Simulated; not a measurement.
**Sm4P: what a guessed cell relaxes into**

Aim: relax a trial structure of Sm4P and see where it ends.

Program: an electronic-structure code. Level of theory: DFT PBE, scalar-relativistic, plane waves, PAW; 4f electrons in the core of a trivalent norm-conserving potential. These are calculated values, not measurements.

## (1) The structure to begin with

The structure is hexagonal, space group P6/mmm (No. 191). The conventional cell has a = 4.413 Å, b = 4.413 Å, c = 7.541 Å, α = 90.00°, β = 90.00°, γ = 120.00°. Sm (site symmetry -6m2) has 3 Sm at 2.55 Å in its first shell of neighbours. Sm (site symmetry 6mm) has 1 P at 2.28 Å in its first shell of neighbours. P (site symmetry 6/mmm) has 2 Sm at 2.28 Å in its first shell of neighbours.

Coordinates:

```xyz
5
Lattice="4.4133 0.0000 0.0000 -2.2066 3.8220 0.0000 0.0000 0.0000 7.5405" Properties=species:S:1:pos:R:3 pbc="T T T"
Sm    0.0000    2.5480    0.0000
Sm    2.2066    1.2740    0.0000
Sm    0.0000    0.0000    6.0552
Sm    0.0000    0.0000    1.4853
P     0.0000    0.0000    3.7703
```

A structure generator made this guess: random cell by space group and Wyckoff sites (P6/mmm, No. 191). Its size is a rough estimate.

## (2) A first look at the guess

Input file input.yaml:

```yaml
crystal:
  lattice:
    - [4.41329034, 0.0, 0.0]
    - [-2.20664517, 3.82202155, 0.0]
    - [0.0, 0.0, 7.54050951]
  atoms:
    - { symbol: Sm, position: [0.33333333, 0.66666667, 0.0] }
    - { symbol: Sm, position: [0.66666667, 0.33333333, 0.0] }
    - { symbol: Sm, position: [0.0, 0.0, 0.80302563] }
    - { symbol: Sm, position: [0.0, 0.0, 0.19697437] }
    - { symbol: P, position: [0.0, 0.0, 0.5] }
basis:
  ecutwfc: 690
kpoints:
  mp_grid: { grid: [6, 6, 2] }
hamiltonian:
  xc: pbe
  pseudopotentials:
    kind: paw
    paw: { Sm: "pseudopotentials/pbe/nc/lanthanide_3plus/Sm.nc.paw" }
scf:
  occupations: { method: gaussian, width: 0.1 }
  lower_state_search: "off"
output:
  forces: true
  stress: true
  eigenvalues: true
```

The run is started by

```sh
> dft run input.yaml --threads 1 --pin off --max-ram 2560MiB --backend cpu --events-out ev --progress --plain --runs-dir out
```

Standard output, shortened:

```text
Warning: RAYON_NUM_THREADS=1 ignored (pool sized by the plan → 1); use --threads N
Sm: read from a norm-conserving record beside PAW files; such a site has no one-centre terms, and under a hybrid no exact exchange with its core (scaled_semilocal), whatever hamiltonian.pseudopotentials.frozen_core_exchange says
[...]
Pseudopotentials: kind: paw
Pseudopotential: Sm, nc, valence charge 11, recommended cutoff 680.284656 eV (normal), <dir>
Pseudopotential: P, paw, valence charge 5, recommended cutoff 420 eV (normal), P.paw
Functional definition: PBE
[...]
Crystal: 5 atoms, lattice volume = 127.191 Å³
Basis set: ecut = 690 eV, 5229 PW (Γ), exchange–correlation on 80×80×144 points (8 copies of the dense FFT grid, shifted against one another)
[...]
SCF converged after 11 iterations
Free energy (F): -5105.904383 eV
[...]
E sigma→0 (E₀):  -5105.890222 eV
Entropy (-TS):   -0.028321 eV (-5.664 meV/atom)
Fermi energy:    11.747305 eV
[...]
--- Forces (eV/Å), atoms counted from 1 ---
  atom   1  Sm     0.00000000     0.00000000    -0.00000000
  atom   2  Sm    -0.00000000     0.00000000     0.00000000
  atom   3  Sm    -0.00000000     0.00000000     0.24010298
  atom   4  Sm     0.00000000     0.00000000    -0.24010298
  atom   5  P      0.00000000     0.00000000     0.00000000
[...]
--- Stress (GPa, compression-positive) ---
       31.619804       0.000000      -0.000000
        0.000000      31.619804       0.000000
       -0.000000       0.000000      46.272204
  P = ⅓ Tr σ = 36.5039 GPa (365.039 kbar)
--- Band table (eV; the first three rows and the last of 14) ---
[...]
```

It took 9.6 s on 1 thread of Intel Xeon at 2.70GHz, shared host; peak memory 0.46 GiB.

The probe gives pressure 36.5 GPa, largest force 0.24 eV/Å, gap on this mesh none (metal). A guess like this is first relaxed loosely on the coarse mesh.

[end of part 1 of 3]
